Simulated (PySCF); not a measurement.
# C2H5FOSi: core binding energies at several levels of theory, part 2 of 4

PySCF 2.14.0. Atoms count from 0. The steps go on from the part before.

## (5) Core-electron binding energies: PBE0, X2C

The job: settings as JSON, then the geometry in Å.

```
{"job": {"kind": "xps", "xc": "PBE0"}, "charge": 0, "multiplicity": 1}
C     -1.483182     0.090024     0.149207
C     -0.238561    -0.061760    -0.673466
O     -0.246818    -0.193275    -1.878570
Si     1.512484    -0.066037     0.121798
F      1.397083     0.158523     1.732371
H     -1.526838    -0.704351     0.912537
H     -2.373704     0.051000    -0.493612
H     -1.451599     1.044564     0.700087
H      2.150665    -1.385170    -0.133968
H      2.308488     1.046435    -0.461084
```

Level: delta-SCF UKS PBE0, pcX-2 on the ionised atom, pcseg-1 elsewhere, spin-free X2C.

The log of the run:

```text
ground state, core basis on atom 0 (C), 130 functions
  cycle   1  E = -543.95912797  |g| = 8.23e-01
  cycle   2  E = -543.50721444  |g| = 1.72e+00
  cycle   3  E = -544.08657440  |g| = 2.02e-01
  cycle   4  E = -544.09381455  |g| = 7.81e-02
  cycle   5  E = -544.09483491  |g| = 1.74e-02
  cycle   6  E = -544.09489657  |g| = 4.43e-03
  cycle   7  E = -544.09490107  |g| = 8.53e-04
  cycle   8  E = -544.09490151  |g| = 1.41e-04
  E(ground) = -544.09488281 Eh
hole in C 1s of atom 0
  cycle   1  E = -532.85641701  |g| = 1.51e+00
  cycle   2  E = -532.40356397  |g| = 1.68e+00
  cycle   3  E = -533.30413295  |g| = 5.07e-01
  cycle   4  E = -533.34107680  |g| = 4.09e-01
  cycle   5  E = -533.40474303  |g| = 2.61e-02
  cycle   6  E = -533.40504000  |g| = 7.48e-03
  cycle   7  E = -533.40507090  |g| = 2.36e-03
  cycle   8  E = -533.40507561  |g| = 9.46e-04
  cycle   9  E = -533.40507586  |g| = 5.43e-04
  cycle  10  E = -533.40507709  |g| = 2.62e-04
  E(ion) = -533.40509145 Eh   <S^2> = 0.7629   hole on atom = 1.000   binding energy = 290.884 eV
ground state, core basis on atom 1 (C), 130 functions
  cycle   1  E = -544.10146393  |g| = 6.17e-02
  cycle   2  E = -544.10130382  |g| = 3.78e-02
  cycle   3  E = -544.10129680  |g| = 3.88e-02
  cycle   4  E = -544.10157522  |g| = 6.62e-03
  cycle   5  E = -544.10158527  |g| = 4.02e-04
  E(ground) = -544.10143372 Eh
hole in C 1s of atom 1
  cycle   1  E = -532.78270066  |g| = 1.51e+00
  cycle   2  E = -530.77180995  |g| = 2.21e+00
  cycle   3  E = -533.03355982  |g| = 7.71e-01
  cycle   4  E = -533.22016691  |g| = 5.42e-01
  cycle   5  E = -533.32270812  |g| = 1.72e-01
  cycle   6  E = -533.33271509  |g| = 6.81e-02
  cycle   7  E = -533.33452171  |g| = 1.30e-02
  cycle   8  E = -533.33468423  |g| = 6.45e-03
  cycle   9  E = -533.33478512  |g| = 4.43e-03
  cycle  10  E = -533.33489122  |g| = 2.57e-03
  cycle  11  E = -533.33492886  |g| = 6.89e-04
  cycle  12  E = -533.33492982  |g| = 1.70e-04
  E(ion) = -533.33478780 Eh   <S^2> = 0.8063   hole on atom = 1.000   binding energy = 292.975 eV
ground state, core basis on atom 2 (O), 130 functions
  cycle   1  E = -544.12252187  |g| = 9.67e-02
  cycle   2  E = -544.12134536  |g| = 9.08e-02
  cycle   3  E = -544.12220144  |g| = 6.06e-02
  cycle   4  E = -544.12286221  |g| = 3.91e-03
  cycle   5  E = -544.12286620  |g| = 5.09e-04
  cycle   6  E = -544.12286629  |g| = 2.32e-04
  E(ground) = -544.12276122 Eh
hole in O 1s of atom 2
  cycle   1  E = -523.53348148  |g| = 2.23e+00
  cycle   2  E = -523.13010056  |g| = 2.15e+00
  cycle   3  E = -524.31897452  |g| = 3.56e-01
  cycle   4  E = -524.35120964  |g| = 1.93e-01
  cycle   5  E = -524.36836199  |g| = 4.76e-02
  cycle   6  E = -524.36908470  |g| = 1.30e-02
  cycle   7  E = -524.36915192  |g| = 3.42e-03
  cycle   8  E = -524.36915676  |g| = 1.01e-03
  cycle   9  E = -524.36915798  |g| = 5.14e-04
  cycle  10  E = -524.36915770  |g| = 1.49e-04
  E(ion) = -524.36895533 Eh   <S^2> = 0.7610   hole on atom = 1.000   binding energy = 537.528 eV
ground state, core basis on atom 3 (Si), 141 functions
  cycle   1  E = -544.16792151  |g| = 2.15e-01
  cycle   2  E = -544.16675467  |g| = 9.76e-02
  cycle   3  E = -544.16492165  |g| = 1.36e-01
  cycle   4  E = -544.16850197  |g| = 1.06e-02
  cycle   5  E = -544.16851805  |g| = 1.97e-03
  cycle   6  E = -544.16851893  |g| = 3.13e-04
  E(ground) = -544.16846903 Eh
hole in Si 1s of atom 3
  cycle   1  E = -475.26574225  |g| = 4.38e+00
  cycle   2  E = -475.60852199  |g| = 1.95e+00
  cycle   3  E = -475.97725875  |g| = 9.15e-01
  cycle   4  E = -476.23349753  |g| = 5.06e-01
  cycle   5  E = -476.32084861  |g| = 1.61e-01
  cycle   6  E = -476.33042622  |g| = 5.19e-02
  cycle   7  E = -476.33130253  |g| = 1.20e-02
  cycle   8  E = -476.33136719  |g| = 3.16e-03
  cycle   9  E = -476.33137246  |g| = 3.40e-04
  E(ion) = -476.33132553 Eh   <S^2> = 0.7519   hole on atom = 1.000   binding energy = 1845.943 eV
hole in Si 2p of atom 3
  cycle   1  E = -539.87768127  |g| = 1.22e+00
  cycle   2  E = -539.87462383  |g| = 9.89e-01
  cycle   3  E = -540.10847811  |g| = 4.62e-01
  cycle   4  E = -540.18637181  |g| = 1.29e-01
  cycle   5  E = -540.19150863  |g| = 6.05e-02
  cycle   6  E = -540.19283837  |g| = 1.59e-02
  cycle   7  E = -540.19293887  |g| = 3.54e-03
  cycle   8  E = -540.19294512  |g| = 6.55e-04
  cycle   9  E = -540.19294575  |g| = 1.91e-04
  E(ion) = -540.19289814 Eh   <S^2> = 0.7521   hole on atom = 1.002   binding energy = 108.181 eV
  2p3/2 = 107.911 eV   2p1/2 = 108.531 eV
ground state, core basis on atom 4 (F), 130 functions
  cycle   1  E = -544.14727545  |g| = 1.10e-01
  cycle   2  E = -544.14716977  |g| = 4.42e-02
  cycle   3  E = -544.14714533  |g| = 4.70e-02
  cycle   4  E = -544.14745451  |g| = 4.66e-03
  cycle   5  E = -544.14745761  |g| = 1.90e-03
  cycle   6  E = -544.14745781  |g| = 1.10e-04
  E(ground) = -544.14741393 Eh
hole in F 1s of atom 4
  cycle   1  E = -517.82693243  |g| = 2.60e+00
  cycle   2  E = -517.83300591  |g| = 2.05e+00
  cycle   3  E = -518.60620443  |g| = 5.58e-01
  cycle   4  E = -518.56441127  |g| = 6.38e-01
  cycle   5  E = -518.72979548  |g| = 6.17e-02
  cycle   6  E = -518.73110258  |g| = 2.97e-02
  cycle   7  E = -518.73158707  |g| = 2.31e-03
  cycle   8  E = -518.73159114  |g| = 6.08e-04
  cycle   9  E = -518.73159255  |g| = 2.94e-04
  E(ion) = -518.73153401 Eh   <S^2> = 0.7552   hole on atom = 1.000   binding energy = 691.601 eV
```

It took 25 s on 1 thread of Arm Neoverse V2, shared host; peak memory 0.51 GiB.

The holes in one table. −ε is the ground-state orbital energy:

| hole | stands for | environment | ΔSCF (eV; 2p as the shell's mean) | −ε (eV) | ⟨S²⟩ |
| --- | --- | --- | --- | --- | --- |
| C1s on C0 | C0 | methyl carbon α to a carbonyl | 290.88 | 278.8 | 0.763 |
| C1s on C1 | C1 | carbonyl carbon | 292.98 | 281.0 | 0.806 |
| O1s on O2 | O2 | carbonyl oxygen | 537.53 | 523.4 | 0.761 |
| Si1s on Si3 | Si3 | silicon bonded to C, F, 2 H | 1845.94 | 1807.9 | 0.752 |
| Si2p on Si3 | Si3 | silicon bonded to C, F, 2 H | 108.12 | 100.7 | 0.752 |
| F1s on F4 | F4 | fluorine bonded to Si | 691.60 | 674.4 | 0.755 |

With the spin-orbit splitting: Si3 2p3/2 107.91, 2p1/2 108.53 eV. The table gives each 2p level as the mean over the whole 2p shell (two parts 2p3/2, one part 2p1/2), which differs a little from the single hole in the log.

## (6) Core-electron binding energies: PBE, X2C

The job, as its differences from that of step 5:

```diff
@@ -1,2 +1,2 @@
-{"job": {"kind": "xps", "xc": "PBE0"}, "charge": 0, "multiplicity": 1}
+{"job": {"kind": "xps", "xc": "PBE"}, "charge": 0, "multiplicity": 1}
 C     -1.483182     0.090024     0.149207
```

Level: delta-SCF UKS PBE, pcX-2 on the ionised atom, pcseg-1 elsewhere, spin-free X2C.

The log of the run:

```text
ground state, core basis on atom 0 (C), 130 functions
  cycle   1  E = -543.91086479  |g| = 8.86e-01
  cycle   2  E = -542.54713985  |g| = 2.56e+00
  cycle   3  E = -544.02010488  |g| = 4.75e-01
  cycle   4  E = -544.06367268  |g| = 1.58e-01
  cycle   5  E = -544.06758587  |g| = 5.19e-02
  cycle   6  E = -544.06812606  |g| = 1.41e-02
  cycle   7  E = -544.06817137  |g| = 3.06e-03
  cycle   8  E = -544.06817618  |g| = 8.78e-04
  cycle   9  E = -544.06817301  |g| = 3.30e-04
  E(ground) = -544.06813534 Eh
hole in C 1s of atom 0
  cycle   1  E = -532.84249923  |g| = 1.52e+00
  cycle   2  E = -531.59661275  |g| = 2.22e+00
  cycle   3  E = -533.11729001  |g| = 8.19e-01
  cycle   4  E = -533.18744888  |g| = 7.17e-01
  cycle   5  E = -533.39208927  |g| = 6.07e-02
  cycle   6  E = -533.39344089  |g| = 3.29e-02
  cycle   7  E = -533.39379464  |g| = 1.33e-02
  cycle   8  E = -533.39385996  |g| = 2.50e-03
  cycle   9  E = -533.39386278  |g| = 4.70e-04
  E(ion) = -533.39387169 Eh   <S^2> = 0.7605   hole on atom = 1.000   binding energy = 290.462 eV
ground state, core basis on atom 1 (C), 130 functions
  cycle   1  E = -544.07386705  |g| = 7.64e-02
  cycle   2  E = -544.07302375  |g| = 7.09e-02
  cycle   3  E = -544.07271813  |g| = 8.16e-02
  cycle   4  E = -544.07397101  |g| = 1.56e-02
  cycle   5  E = -544.07403382  |g| = 1.51e-03
  cycle   6  E = -544.07403347  |g| = 6.66e-04
  cycle   7  E = -544.07403526  |g| = 5.39e-05
  E(ground) = -544.07381868 Eh
hole in C 1s of atom 1
  cycle   1  E = -532.77368150  |g| = 1.52e+00
  cycle   2  E = -529.82708929  |g| = 2.68e+00
  cycle   3  E = -532.68598988  |g| = 1.16e+00
  cycle   4  E = -533.05884257  |g| = 8.19e-01
  cycle   5  E = -533.26764694  |g| = 3.89e-01
  cycle   6  E = -533.31422845  |g| = 1.69e-01
  cycle   7  E = -533.32794910  |g| = 2.77e-02
  cycle   8  E = -533.32833812  |g| = 1.22e-02
  cycle   9  E = -533.32841252  |g| = 2.73e-03
  cycle  10  E = -533.32841925  |g| = 9.69e-04
  cycle  11  E = -533.32842065  |g| = 4.93e-04
  E(ion) = -533.32823658 Eh   <S^2> = 0.7730   hole on atom = 1.000   binding energy = 292.402 eV
ground state, core basis on atom 2 (O), 130 functions
  cycle   1  E = -544.09541531  |g| = 1.22e-01
  cycle   2  E = -544.09036469  |g| = 1.71e-01
  cycle   3  E = -544.09375383  |g| = 1.08e-01
  cycle   4  E = -544.09593230  |g| = 1.08e-02
  cycle   5  E = -544.09595955  |g| = 1.76e-03
  cycle   6  E = -544.09595817  |g| = 9.13e-04
  cycle   7  E = -544.09595658  |g| = 1.52e-04
  E(ground) = -544.09584226 Eh
hole in O 1s of atom 2
  cycle   1  E = -523.51601215  |g| = 2.25e+00
  cycle   2  E = -521.71842646  |g| = 2.73e+00
  cycle   3  E = -523.92160566  |g| = 9.32e-01
  cycle   4  E = -524.22424446  |g| = 6.00e-01
  cycle   5  E = -524.34284879  |g| = 1.46e-01
  cycle   6  E = -524.35004200  |g| = 7.62e-02
  cycle   7  E = -524.35286111  |g| = 1.75e-02
  cycle   8  E = -524.35298655  |g| = 4.59e-03
  cycle   9  E = -524.35299765  |g| = 1.16e-03
  cycle  10  E = -524.35299741  |g| = 1.66e-04
  E(ion) = -524.35274983 Eh   <S^2> = 0.7589   hole on atom = 1.000   binding energy = 537.237 eV
ground state, core basis on atom 3 (Si), 141 functions
  cycle   1  E = -544.14145211  |g| = 2.72e-01
  cycle   2  E = -544.13828639  |g| = 1.42e-01
  cycle   3  E = -544.12488771  |g| = 2.93e-01
  cycle   4  E = -544.14203693  |g| = 2.64e-02
  cycle   5  E = -544.14213892  |g| = 7.84e-03
  cycle   6  E = -544.14215010  |g| = 1.45e-03
  cycle   7  E = -544.14214971  |g| = 6.04e-04
  cycle   8  E = -544.14214953  |g| = 1.48e-04
  E(ground) = -544.14210789 Eh
hole in Si 1s of atom 3
  cycle   1  E = -475.27734258  |g| = 4.42e+00
  cycle   2  E = -473.70269467  |g| = 2.85e+00
  cycle   3  E = -472.53171823  |g| = 2.30e+00
  cycle   4  E = -475.99528906  |g| = 8.95e-01
  cycle   5  E = -476.18206208  |g| = 6.91e-01
  cycle   6  E = -476.33545529  |g| = 2.02e-01
  cycle   7  E = -476.35065473  |g| = 7.79e-02
  cycle   8  E = -476.35266494  |g| = 3.99e-02
  cycle   9  E = -476.35335348  |g| = 7.65e-03
  cycle  10  E = -476.35338074  |g| = 2.00e-03
  cycle  11  E = -476.35338243  |g| = 3.00e-04
  E(ion) = -476.35334391 Eh   <S^2> = 0.7515   hole on atom = 1.000   binding energy = 1844.626 eV
hole in Si 2p of atom 3
  cycle   1  E = -539.86454527  |g| = 1.23e+00
  cycle   2  E = -538.67583826  |g| = 1.82e+00
  cycle   3  E = -539.69830858  |g| = 1.05e+00
  cycle   4  E = -540.15796949  |g| = 2.31e-01
  cycle   5  E = -540.16643257  |g| = 1.87e-01
  cycle   6  E = -540.18282583  |g| = 4.27e-02
  cycle   7  E = -540.18370876  |g| = 1.14e-02
  cycle   8  E = -540.18375394  |g| = 5.57e-03
  cycle   9  E = -540.18376665  |g| = 1.63e-03
  cycle  10  E = -540.18376686  |g| = 6.72e-04
  cycle  11  E = -540.18376688  |g| = 1.22e-04
  E(ion) = -540.18372923 Eh   <S^2> = 0.7514   hole on atom = 1.002   binding energy = 107.713 eV
  2p3/2 = 107.427 eV   2p1/2 = 108.057 eV
ground state, core basis on atom 4 (F), 130 functions
  cycle   1  E = -544.12011644  |g| = 1.39e-01
  cycle   2  E = -544.11957932  |g| = 7.08e-02
  cycle   3  E = -544.11899106  |g| = 9.47e-02
  cycle   4  E = -544.12032308  |g| = 1.94e-02
  cycle   5  E = -544.12039211  |g| = 6.13e-03
  cycle   6  E = -544.12040010  |g| = 3.90e-04
  E(ground) = -544.12031393 Eh
hole in F 1s of atom 4
  cycle   1  E = -517.80684544  |g| = 2.62e+00
  cycle   2  E = -516.70638108  |g| = 2.65e+00
  cycle   3  E = -517.92800533  |g| = 1.30e+00
  cycle   4  E = -518.47557091  |g| = 7.78e-01
  cycle   5  E = -518.67762623  |g| = 2.88e-01
  cycle   6  E = -518.70873811  |g| = 1.18e-01
  cycle   7  E = -518.71647774  |g| = 1.85e-02
  cycle   8  E = -518.71663502  |g| = 6.63e-03
  cycle   9  E = -518.71665466  |g| = 9.71e-04
  cycle  10  E = -518.71665572  |g| = 1.74e-04
  E(ion) = -518.71656999 Eh   <S^2> = 0.7543   hole on atom = 1.000   binding energy = 691.271 eV
```

It took 14 s on 1 thread of Arm Neoverse V2, shared host; peak memory 0.51 GiB.

Binding energies by hole, beside the orbital energy of the ground state; the difference holds orbital relaxation and, for a density functional, its self-interaction error:

| hole | stands for | environment | ΔSCF (eV; 2p as the shell's mean) | −ε (eV) | ⟨S²⟩ |
| --- | --- | --- | --- | --- | --- |
| C1s on C0 | C0 | methyl carbon α to a carbonyl | 290.46 | 269.6 | 0.760 |
| C1s on C1 | C1 | carbonyl carbon | 292.40 | 271.6 | 0.773 |
| O1s on O2 | O2 | carbonyl oxygen | 537.24 | 511.0 | 0.759 |
| Si1s on Si3 | Si3 | silicon bonded to C, F, 2 H | 1844.63 | 1784.6 | 0.751 |
| Si2p on Si3 | Si3 | silicon bonded to C, F, 2 H | 107.64 | 95.1 | 0.751 |
| F1s on F4 | F4 | fluorine bonded to Si | 691.27 | 660.4 | 0.754 |

With the spin-orbit splitting: Si3 2p3/2 107.43, 2p1/2 108.06 eV. The table gives each 2p level as the mean over the whole 2p shell (two parts 2p3/2, one part 2p1/2), which differs a little from the single hole in the log.

(Continued in part 3 of 4.)
